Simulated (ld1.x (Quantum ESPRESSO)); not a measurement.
**Pseudopotential generation for copper: TM, PBE**

Task: generate the file, and judge it by its errors in other configurations, its logarithmic derivatives, its ghosts and its cutoff.

Method: ld1.x (Quantum ESPRESSO) 7.5, PBE, scalar-relativistic.

## 1. Starting point

Typed settings, in words:

```json
{
 "element": "copper (Cu, Z = 29)",
 "type": "norm-conserving Troullier–Martins (Kleinman–Bylander form)",
 "frozen core": "[Ar]",
 "valence charge": "11",
 "reference configuration": "3d10 4s1 4p0",
 "partial waves": "4s (bound): rc 2.30 bohr; 4p (bound, empty): rc 2.55 bohr; 3d (bound): rc 1.50 bohr",
 "local potential": "all-electron potential smoothed inside 1.55 bohr (lloc = -1)",
 "core correction": "a·sin(br)/r model core, default radius (core density twice the valence density)"
}
```

## 2. The generation run

Cu.in

```
 &input
   title='Cu', zed=29., rel=1, dft='PBE', iswitch=3,
   config='[Ar] 3d10 4s1 4p0',
   nld=3, rlderiv=2.75, eminld=-2.0, emaxld=5.0, deld=0.02
 /
 &inputp
   pseudotype=2, tm=.true., lloc=-1, rcloc=1.55,
   nlcc=.true.,
   file_pseudopw='Cu.UPF', file_wfcaegen='ae.wfc', file_wfcncgen='nc.wfc', file_beta='beta', file_chi='chi'
 /
3
4S  1  0   1.00   0.00  2.30  2.30  0.0
4P  2  1   0.00   0.00  2.55  2.55  0.0
3D  3  2  10.00   0.00  1.50  1.50  0.0
 &test
   configts(1)='3d10 4s1 4p0'
 /
```

Command:

```bash
$ ld1.x < Cu.in > Cu.out
```

What the program wrote to Cu.out (without the banner and most projector matrices):

```text
     Program LD1 v.7.5
     --------------------------- All-electron run ----------------------------

     Cu
     scalar relativistic calculation

     atomic number is 29.00
     dft =PBE   lsd =0 sic =0 latt =0  beta=0.20 tr2=1.0E-14
     Exchange-correlation= PBE
                           (   1   4   3   4   0   0   0)
     mesh =1199 r(mesh) = 100.25372 a.u. xmin = -7.00 dx = 0.01250
     1 Ry =  13.60569312 eV, c = 137.03599908

     n l     nl                  e(Ry)          e(Ha)          e(eV)
     1 0     1S 1( 2.00)      -650.5489      -325.2745     -8851.1694
     2 0     2S 1( 2.00)       -78.0904       -39.0452     -1062.4738
     2 1     2P 1( 6.00)       -67.3965       -33.6983      -916.9763
     3 0     3S 1( 2.00)        -8.4305        -4.2153      -114.7030
     3 1     3P 1( 6.00)        -5.3024        -2.6512       -72.1430
     3 2     3D 1(10.00)        -0.3703        -0.1851        -5.0378
     4 0     4S 1( 1.00)        -0.3388        -0.1694        -4.6093
     4 1     4P 1( 0.00)        -0.0512        -0.0256        -0.6967

     final scf error:  5.3E-15 reached in  32 iterations

     Etot =   -3309.701531 Ry,   -1654.850765 Ha,  -45030.783357 eV

     Ekin =    3358.932341 Ry,    1679.466170 Ha,   45700.602648 eV
     Encl =   -7969.314771 Ry,   -3984.657386 Ha, -108428.051175 eV
     Eh   =    1435.751702 Ry,     717.875851 Ha,   19534.397054 eV
     Exc  =    -135.070802 Ry,     -67.535401 Ha,   -1837.731883 eV

     normalization and overlap integrals

     s(1S/1S) =  1.000000  <r> =   0.0521  <r2> =    0.0037  r(max) =   0.0341
     s(2S/2S) =  1.000000  <r> =   0.2352  <r2> =    0.0653  r(max) =   0.1960
     s(2P/2P) =  1.000000  <r> =   0.2064  <r2> =    0.0523  r(max) =   0.1585
     s(3S/3S) =  1.000000  <r> =   0.7119  <r2> =    0.5863  r(max) =   0.6112
     s(3P/3P) =  1.000000  <r> =   0.7494  <r2> =    0.6650  r(max) =   0.6189
     s(3D/3D) =  1.000000  <r> =   1.0474  <r2> =    1.5756  r(max) =   0.6036
     s(4S/4S) =  1.000000  <r> =   2.9362  <r2> =   10.2155  r(max) =   2.2710
     s(4P/4P) =  1.000000  <r> =   5.1791  <r2> =   33.4210  r(max) =   3.6517

     ------------------------ End of All-electron run ------------------------

     --------------------- Generating NC pseudopotential ---------------------

      Generating local potential from pseudized AE potential:
      Matching radius rcloc =   1.5500

      Local pseudo, rcloc= 1.541 Estimated cut-off energy=    10.48 Ry

      Computing core charge for nlcc:

       r > 0.36 : true rho core
       r < 0.36 : rho core = a sin(br)/r    a=  46.85  b=   6.61

      Integrated core pseudo-charge :  10.71

      Wfc   4S  rcut= 2.300  Using Troullier-Martins method

      Wfc   4P  rcut= 2.541  Using Troullier-Martins method

      Wfc   3D  rcut= 1.503  Using Troullier-Martins method

     ------------------- End of pseudopotential generation -------------------

     [... the all-electron block is printed once more ...]


     Computing logarithmic derivative in   2.75653
     Computing logarithmic derivative in   2.75653
     Computing the partial wave expansion
     R is outside the sphere for l=    0 j= 0.00
     R is outside the sphere for l=    1 j= 0.00
     R is outside the sphere for l=    2 j= 0.00

     ---------------------- Testing the pseudopotential ----------------------

     Cu
     scalar relativistic calculation

     atomic number is 29.00   valence charge is 11.00
     dft =PBE   lsd =0 sic =0 latt =0  beta=0.20 tr2=1.0E-14
     mesh =1199 r(mesh) = 100.25372 xmin = -7.00 dx = 0.01250

     n l     nl             e AE (Ry)        e PS (Ry)    De AE-PS (Ry)
     3 2     3D   1(10.00)       -0.37027       -0.37027        0.00000
     1 0     4S   1( 1.00)       -0.33878       -0.33878        0.00000
     2 1     4P   1( 0.00)       -0.05121       -0.05121       -0.00000

     eps = 7.7E-15  iter =  7

     Etot =   -3309.701531 Ry,   -1654.850765 Ha,  -45030.783357 eV
     Etotps =  -122.892507 Ry,     -61.446253 Ha,   -1672.037735 eV

     Ekin =     131.927838 Ry,      65.963919 Ha,    1794.969672 eV
     Encl =    -227.020106 Ry,    -113.510053 Ha,   -3088.765894 eV
     Ehrt =      95.292010 Ry,      47.646005 Ha,    1296.513847 eV
     Ecxc =     -48.079005 Ry,     -24.039502 Ha,    -654.148185 eV
     (Ecc =     -25.956126 Ry,     -12.978063 Ha,    -353.151083 eV)
     Epseu=     -75.013244 Ry,     -37.506622 Ha,   -1020.607174 eV

     ---------------------- End of pseudopotential test ----------------------
```

Run time: 1.1 s. Hardware: 1 thread of Neoverse-V2, shared host. This counts the later configuration tests of the new file too.

All-electron and pseudo partial waves u(r) = r·R(r), from the program's wave files:

```
r (bohr)   3d AE   3d PS
   0.128  0.1729  0.0300
   0.255  0.5449  0.2037
   0.382  0.8207  0.5287
   0.510  0.9500  0.8690
   0.638  0.9694  1.0655
   0.765  0.9289  1.0780
   0.893  0.8613  0.9747
   1.020  0.7859  0.8429
   1.148  0.7108  0.7290
   1.275  0.6410  0.6438
   1.402  0.5774  0.5775
   1.530  0.5198  0.5198
   1.658  0.4685  0.4685
   1.785  0.4232  0.4232
   1.912  0.3828  0.3828
   2.040  0.3466  0.3466
   2.168  0.3143  0.3143
   2.295  0.2856  0.2856
   2.422  0.2599  0.2599
   2.550  0.2366  0.2366
   2.678  0.2156  0.2156
   2.805  0.1968  0.1968
   2.932  0.1798  0.1798
   3.060  0.1643  0.1643
   3.188  0.1502  0.1502
   3.315  0.1375  0.1375
```

## 3. Configuration tests

Cu.test.in

```
 &input
   title='Cu', zed=29., rel=1, dft='PBE', iswitch=2,
   config='[Ar] 3d10 4s1 4p0'
 /
 &test
   file_pseudo='Cu.UPF', nconf=8,
   configts(1)='3d10 4s1 4p0',
   configts(2)='3d10 4s0 4p0',
   configts(3)='3d9 4s0 4p0',
   configts(4)='3d8 4s0 4p0',
   configts(5)='3d7 4s0 4p0',
   configts(6)='3d10 4s0 4p1',
   configts(7)='3d9 4s1 4p0',
   configts(8)='3d9 4s2 4p0'
 /
```

Command:

```bash
$ ld1.x < Cu.test.in > Cu.test.out
```

Cu.test.out, the pseudopotential blocks, each with the warnings that came before it:

```text
     ---------------------- Testing the pseudopotential ----------------------

     Cu
     scalar relativistic calculation

     atomic number is 29.00   valence charge is 11.00
     dft =PBE   lsd =0 sic =0 latt =0  beta=0.20 tr2=1.0E-14
     mesh =1199 r(mesh) = 100.25372 xmin = -7.00 dx = 0.01250

     n l     nl             e AE (Ry)        e PS (Ry)    De AE-PS (Ry)
     3 2     3D   1(10.00)       -0.37027       -0.37027        0.00000
     1 0     4S   1( 1.00)       -0.33878       -0.33878        0.00000
     2 1     4P   1( 0.00)       -0.05121       -0.05121       -0.00000

     eps = 8.4E-15  iter =  6

     Etot =   -3309.701531 Ry,   -1654.850765 Ha,  -45030.783357 eV
     Etotps =  -122.892507 Ry,     -61.446253 Ha,   -1672.037732 eV

     Ekin =     131.927838 Ry,      65.963919 Ha,    1794.969676 eV
     Encl =    -227.020106 Ry,    -113.510053 Ha,   -3088.765895 eV
     Ehrt =      95.292010 Ry,      47.646005 Ha,    1296.513847 eV
     Ecxc =     -48.079005 Ry,     -24.039502 Ha,    -654.148186 eV
     (Ecc =     -25.956126 Ry,     -12.978063 Ha,    -353.151083 eV)
     Epseu=     -75.013244 Ry,     -37.506622 Ha,   -1020.607175 eV

     ---------------------- End of pseudopotential test ----------------------

     ---------------------- Testing the pseudopotential ----------------------

     Cu
     scalar relativistic calculation

     atomic number is 29.00   valence charge is 11.00
     dft =PBE   lsd =0 sic =0 latt =0  beta=0.20 tr2=1.0E-14
     mesh =1199 r(mesh) = 100.25372 xmin = -7.00 dx = 0.01250

     n l     nl             e AE (Ry)        e PS (Ry)    De AE-PS (Ry)
     3 2     3D   1(10.00)       -1.00387       -1.00196       -0.00191
     1 0     4S   1( 0.00)       -0.87409       -0.87609        0.00200
     2 1     4P   1( 0.00)       -0.48142       -0.48305        0.00163

     eps = 2.0E-15  iter =  9

     Etot =   -3309.102669 Ry,   -1654.551334 Ha,  -45022.635421 eV
     Etotps =  -122.292822 Ry,     -61.146411 Ha,   -1663.878607 eV
     dEtot_ae =       0.598862 Ry
     dEtot_ps =       0.599685 Ry,   Delta E=      -0.000822 Ry

     Ekin =     133.265127 Ry,      66.632563 Ha,    1813.164421 eV
     Encl =    -220.116301 Ry,    -110.058150 Ha,   -2994.834842 eV
     Ehrt =      88.609206 Ry,      44.304603 Ha,    1205.589666 eV
     Ecxc =     -47.817572 Ry,     -23.908786 Ha,    -650.591215 eV
     (Ecc =     -25.956126 Ry,     -12.978063 Ha,    -353.151083 eV)
     Epseu=     -76.233282 Ry,     -38.116641 Ha,   -1037.206638 eV

     ---------------------- End of pseudopotential test ----------------------

     ---------------------- Testing the pseudopotential ----------------------

     Cu
     scalar relativistic calculation

     atomic number is 29.00   valence charge is 11.00
     dft =PBE   lsd =0 sic =0 latt =0  beta=0.20 tr2=1.0E-14
     mesh =1199 r(mesh) = 100.25372 xmin = -7.00 dx = 0.01250

     n l     nl             e AE (Ry)        e PS (Ry)    De AE-PS (Ry)
     3 2     3D   1( 9.00)       -2.17762       -2.19280        0.01517  !
     1 0     4S   1( 0.00)       -1.64243       -1.66253        0.02010  !
     2 1     4P   1( 0.00)       -1.12816       -1.13178        0.00362

     eps = 2.2E-15  iter = 10

     Etot =   -3307.534761 Ry,   -1653.767381 Ha,  -45001.302955 eV
     Etotps =  -120.720105 Ry,     -60.360053 Ha,   -1642.480706 eV
     dEtot_ae =       2.166770 Ry
     dEtot_ps =       2.172401 Ry,   Delta E=      -0.005632 Ry

     Ekin =     129.991478 Ry,      64.995739 Ha,    1768.624157 eV
     Encl =    -206.018810 Ry,    -103.009405 Ha,   -2803.028711 eV
     Ehrt =      77.087415 Ry,      38.543708 Ha,    1048.827717 eV
     Ecxc =     -46.700369 Ry,     -23.350184 Ha,    -635.390885 eV
     (Ecc =     -25.956126 Ry,     -12.978063 Ha,    -353.151083 eV)
     Epseu=     -75.079820 Ry,     -37.539910 Ha,   -1021.512984 eV

     ---------------------- End of pseudopotential test ----------------------

     Warning: n=1, l=0 expected 0 nodes, found 1
     ---------------------- Testing the pseudopotential ----------------------

     Cu
     scalar relativistic calculation

     atomic number is 29.00   valence charge is 11.00
     dft =PBE   lsd =0 sic =0 latt =0  beta=0.20 tr2=1.0E-14
     mesh =1199 r(mesh) = 100.25372 xmin = -7.00 dx = 0.01250

     n l     nl             e AE (Ry)        e PS (Ry)    De AE-PS (Ry)
     3 2     3D   1( 8.00)       -3.59499       -3.64945        0.05446  !
     1 0     4S   1( 0.00)       -2.53770       -2.88290        0.34520  !
     2 1     4P   1( 0.00)       -1.91536       -1.94025        0.02489  !

     eps = 7.0E-16  iter =  9

     Etot =   -3304.666857 Ry,   -1652.333428 Ha,  -44962.283127 eV
     Etotps =  -117.818789 Ry,     -58.909395 Ha,   -1603.006288 eV
     dEtot_ae =       5.034674 Ry
     dEtot_ps =       5.073718 Ry,   Delta E=      -0.039044 Ry

     Ekin =     124.104627 Ry,      62.052313 Ha,    1688.529469 eV
     Encl =    -188.800757 Ry,     -94.400379 Ha,   -2568.765163 eV
     Ehrt =      64.452114 Ry,      32.226057 Ha,     876.915678 eV
     Ecxc =     -45.171178 Ry,     -22.585589 Ha,    -614.585192 eV
     (Ecc =     -25.956126 Ry,     -12.978063 Ha,    -353.151083 eV)
     Epseu=     -72.403594 Ry,     -36.201797 Ha,    -985.101079 eV

     ---------------------- End of pseudopotential test ----------------------

     Warning: n=3, l=2 expected 0 nodes, found 1
     ---------------------- Testing the pseudopotential ----------------------

     Cu
     scalar relativistic calculation

     atomic number is 29.00   valence charge is 11.00
     dft =PBE   lsd =0 sic =0 latt =0  beta=0.20 tr2=1.0E-14
     mesh =1199 r(mesh) = 100.25372 xmin = -7.00 dx = 0.01250

     n l     nl             e AE (Ry)        e PS (Ry)    De AE-PS (Ry)
     3 2     3D   1( 7.00)       -5.21378       -5.32014        0.10635  !
     1 0     4S   1( 0.00)       -3.53893       -3.53893        0.00000
     2 1     4P   1( 0.00)       -2.81949       -2.92382        0.10433  !

     eps = 4.7E-15  iter =  7

     Etot =   -3300.278327 Ry,   -1650.139164 Ha,  -44902.574139 eV
     Etotps =  -113.349921 Ry,     -56.674960 Ha,   -1542.204240 eV
     dEtot_ae =       9.423204 Ry
     dEtot_ps =       9.542586 Ry,   Delta E=      -0.119382 Ry

     Ekin =     115.588025 Ry,      57.794012 Ha,    1572.655191 eV
     Encl =    -169.214194 Ry,     -84.607097 Ha,   -2302.276397 eV
     Ehrt =      51.642199 Ry,      25.821099 Ha,     702.627907 eV
     Ecxc =     -43.301983 Ry,     -21.650991 Ha,    -589.153487 eV
     (Ecc =     -25.956126 Ry,     -12.978063 Ha,    -353.151083 eV)
     Epseu=     -68.063967 Ry,     -34.031984 Ha,    -926.057453 eV

     ---------------------- End of pseudopotential test ----------------------

     ---------------------- Testing the pseudopotential ----------------------

     Cu
     scalar relativistic calculation

     atomic number is 29.00   valence charge is 11.00
     dft =PBE   lsd =0 sic =0 latt =0  beta=0.20 tr2=1.0E-14
     mesh =1199 r(mesh) = 100.25372 xmin = -7.00 dx = 0.01250

     n l     nl             e AE (Ry)        e PS (Ry)    De AE-PS (Ry)
     3 2     3D   1(10.00)       -0.52571       -0.52471       -0.00100
     1 0     4S   1( 0.00)       -0.44612       -0.44651        0.00039
     2 1     4P   1( 1.00)       -0.12603       -0.12607        0.00003

     eps = 8.1E-15  iter = 10

     Etot =   -3309.397502 Ry,   -1654.698751 Ha,  -45026.646835 eV
     Etotps =  -122.588255 Ry,     -61.294127 Ha,   -1667.898175 eV
     dEtot_ae =       0.304029 Ry
     dEtot_ps =       0.304252 Ry,   Delta E=      -0.000223 Ry

     Ekin =     132.962543 Ry,      66.481271 Ha,    1809.047556 eV
     Encl =    -225.329231 Ry,    -112.664615 Ha,   -3065.760366 eV
     Ehrt =      93.613892 Ry,      46.806946 Ha,    1273.681880 eV
     Ecxc =     -47.998852 Ry,     -23.999426 Ha,    -653.057646 eV
     (Ecc =     -25.956126 Ry,     -12.978063 Ha,    -353.151083 eV)
     Epseu=     -75.836607 Ry,     -37.918303 Ha,   -1031.809599 eV

     ---------------------- End of pseudopotential test ----------------------

     ---------------------- Testing the pseudopotential ----------------------

     Cu
     scalar relativistic calculation

     atomic number is 29.00   valence charge is 11.00
     dft =PBE   lsd =0 sic =0 latt =0  beta=0.20 tr2=1.0E-14
     mesh =1199 r(mesh) = 100.25372 xmin = -7.00 dx = 0.01250

     n l     nl             e AE (Ry)        e PS (Ry)    De AE-PS (Ry)
     3 2     3D   1( 9.00)       -1.38593       -1.37875       -0.00717  !
     1 0     4S   1( 1.00)       -0.99920       -0.99766       -0.00154
     2 1     4P   1( 0.00)       -0.56486       -0.55964       -0.00523  !

     eps = 3.6E-15  iter = 12

     Etot =   -3308.850568 Ry,   -1654.425284 Ha,  -45019.205425 eV
     Etotps =  -122.042217 Ry,     -61.021108 Ha,   -1660.468951 eV
     dEtot_ae =       0.850962 Ry
     dEtot_ps =       0.850290 Ry,   Delta E=       0.000673 Ry

     Ekin =     128.377637 Ry,      64.188819 Ha,    1746.666735 eV
     Encl =    -215.110746 Ry,    -107.555373 Ha,   -2926.730798 eV
     Ehrt =      84.866225 Ry,      42.433113 Ha,    1154.663817 eV
     Ecxc =     -47.138204 Ry,     -23.569102 Ha,    -641.347941 eV
     (Ecc =     -25.956126 Ry,     -12.978063 Ha,    -353.151083 eV)
     Epseu=     -73.037129 Ry,     -36.518565 Ha,    -993.720764 eV

     ---------------------- End of pseudopotential test ----------------------

     ---------------------- Testing the pseudopotential ----------------------

     Cu
     scalar relativistic calculation

     atomic number is 29.00   valence charge is 11.00
     dft =PBE   lsd =0 sic =0 latt =0  beta=0.20 tr2=1.0E-14
     mesh =1199 r(mesh) = 100.25372 xmin = -7.00 dx = 0.01250

     n l     nl             e AE (Ry)        e PS (Ry)    De AE-PS (Ry)
     3 2     3D   1( 9.00)       -0.69958       -0.69682       -0.00276
     1 0     4S   1( 2.00)       -0.42717       -0.42317       -0.00400
     2 1     4P   1( 0.00)       -0.08609       -0.08285       -0.00324

     eps = 9.1E-15  iter = 18

     Etot =   -3309.556741 Ry,   -1654.778371 Ha,  -45028.813395 eV
     Etotps =  -122.745029 Ry,     -61.372514 Ha,   -1670.031192 eV
     dEtot_ae =       0.144790 Ry
     dEtot_ps =       0.147478 Ry,   Delta E=      -0.002688 Ry

     Ekin =     127.524494 Ry,      63.762247 Ha,    1735.059134 eV
     Encl =    -222.630523 Ry,    -111.315262 Ha,   -3029.042582 eV
     Ehrt =      91.988389 Ry,      45.994194 Ha,    1251.565791 eV
     Ecxc =     -47.506471 Ry,     -23.753236 Ha,    -646.358468 eV
     (Ecc =     -25.956126 Ry,     -12.978063 Ha,    -353.151083 eV)
     Epseu=     -72.120917 Ry,     -36.060459 Ha,    -981.255067 eV

     ---------------------- End of pseudopotential test ----------------------
```

Energies count from the reference configuration 3d10 4s1 4p0; the error is all-electron less pseudo. A star marks tests that logged a warning.

```tsv
valence configuration	charge	ΔE all-electron (eV)	error AE − PS (meV)
3d10 4s0 4p0	+1	8.148	-11
3d9 4s0 4p0	+2	29.480	-77
3d8 4s0 4p0 *	+3	68.500	-531
3d7 4s0 4p0 *	+4	128.209	-1624
3d10 4s0 4p1	0	4.137	-3.0
3d9 4s1 4p0	+1	11.578	+9.2
3d9 4s2 4p0	0	1.970	-37
```

## 4. Scattering by logarithmic derivatives

Taken from the files of the generation run. The phase is arctan(r·u′/u) with u = r·R, unwrapped, with energies in Ry. A pole is an energy at which the radial function vanishes at the test radius. The pseudo phase is shifted by a multiple of π to meet the all-electron one at the reference energy. Levels narrower than the energy grid can be missing from the poles. The last column is the largest difference on the grid between −1 and +1 Ry.

```tsv
channel	radius (bohr)	reference (Ry)	poles AE	poles PS	window around the reference with phases within 0.05 rad (Ry)	largest difference near zero (rad)
s	2.76	-0.34	0.93	0.60, 1.24	below 0.5	2.987
p	2.76	-0.05	1.90	1.74, 4.84	below 2.2	0.012
d	2.76	-0.37	-0.29, 3.69	-0.29, 3.89	below 1.2	0.017
```

Phases (rad) along the scan:

```
E (Ry)    s AE    s PS    p AE    p PS
 -2.00   1.250   1.248   1.294   1.292
 -1.52   1.165   1.163   1.246   1.245
 -1.04   0.972   0.969   1.167   1.165
 -0.56   0.252   0.249   1.004   1.003
 -0.08  -1.056  -1.060   0.523   0.522
  0.40  -1.424  -1.453  -0.702  -0.710
  0.88  -1.561  -4.547  -1.275  -1.287
  1.36  -1.643  -4.736  -1.464  -1.482
  1.84  -1.712  -4.808  -1.562  -1.591
  2.32  -1.790  -4.874  -1.629  -1.687
  2.80  -1.906  -4.955  -1.691  -1.833
  3.28  -2.145  -5.087  -1.761  -2.473
  3.76  -2.861  -5.385  -1.863  -4.326
  4.24  -3.944  -6.299  -2.066  -4.598
  4.72  -4.338  -7.229  -2.684  -4.694
```

## 5. Cutoff and ghost test in a Bessel basis

A separate test, outside the generator: the pseudo-atom's Hamiltonian at the reference potential is diagonalised in spherical Bessel functions j_l(qr) that vanish at 20 bohr, with q² up to the cutoff.

All-electron valence levels (Ry): 4s -0.3388, 4p -0.0512, 3d -0.3703. The lowest levels of each channel (Ry) by cutoff; the last column sums, over occupied levels, occupation times the distance from the level at 400 Ry. A positive value at high cutoff is not a bound level.

```
cutoff (Ry)     s #1     p #1     d #1    f #1  Σ f·Δε (mRy)
          8  -0.3353  -0.0508   0.0630  0.1122        4336.6
         21  -0.3383  -0.0511   0.0629  0.1122        4332.1
         45  -0.3388  -0.0511   0.0623  0.1122        4325.4
         90  -0.3388  -0.0511  -0.3440  0.1122         262.9
        120  -0.3388  -0.0511  -0.3694  0.1122           9.3
        160  -0.3388  -0.0511  -0.3699  0.1122           3.6
        230  -0.3388  -0.0511  -0.3703  0.1122           0.3
        300  -0.3388  -0.0511  -0.3703  0.1122           0.0
        400  -0.3388  -0.0511  -0.3703  0.1122           0.0
```

The sum stays within 10 mRy from 120 Ry and within 1 mRy from 230 Ry. The sum leaves out empty levels, which can need more. Ghost test: no level below the all-electron spectrum of its channel (s, p, d, f tested).

## 6. Summary of results

| quantity | value |
| --- | --- |
| cutoffs for 10 and 1 mRy, occupied levels | 120 Ry and 230 Ry |
| bound ghosts | none found |
| largest test error (AE − PS) | -1624 meV, for 3d7 4s0 4p0 (one of 2 tests with a warning) |
| largest phase difference near zero energy, channels read | 2.987 rad |

**Reading.** By total energies transferability is poor: the largest error is 1624 meV on 128.2 eV, for 3d7 4s0 4p0. That test lies far up in energy; among those under 40 eV, nearer to bonding, the largest error is 77 meV. By its cutoff, 120 Ry for the looser tolerance, it is hard. The slowest occupied level is 3d: taken alone it needs 120 Ry to come within 1 mRy, against 12 Ry for 4s. No bound ghost shows below the valence levels. Of the channels read, s scatters worst near zero energy, by up to 2.99 rad. A step near π is an extra or missing state, not a misfit of shape. All of this concerns the isolated atom, not yet a solid.
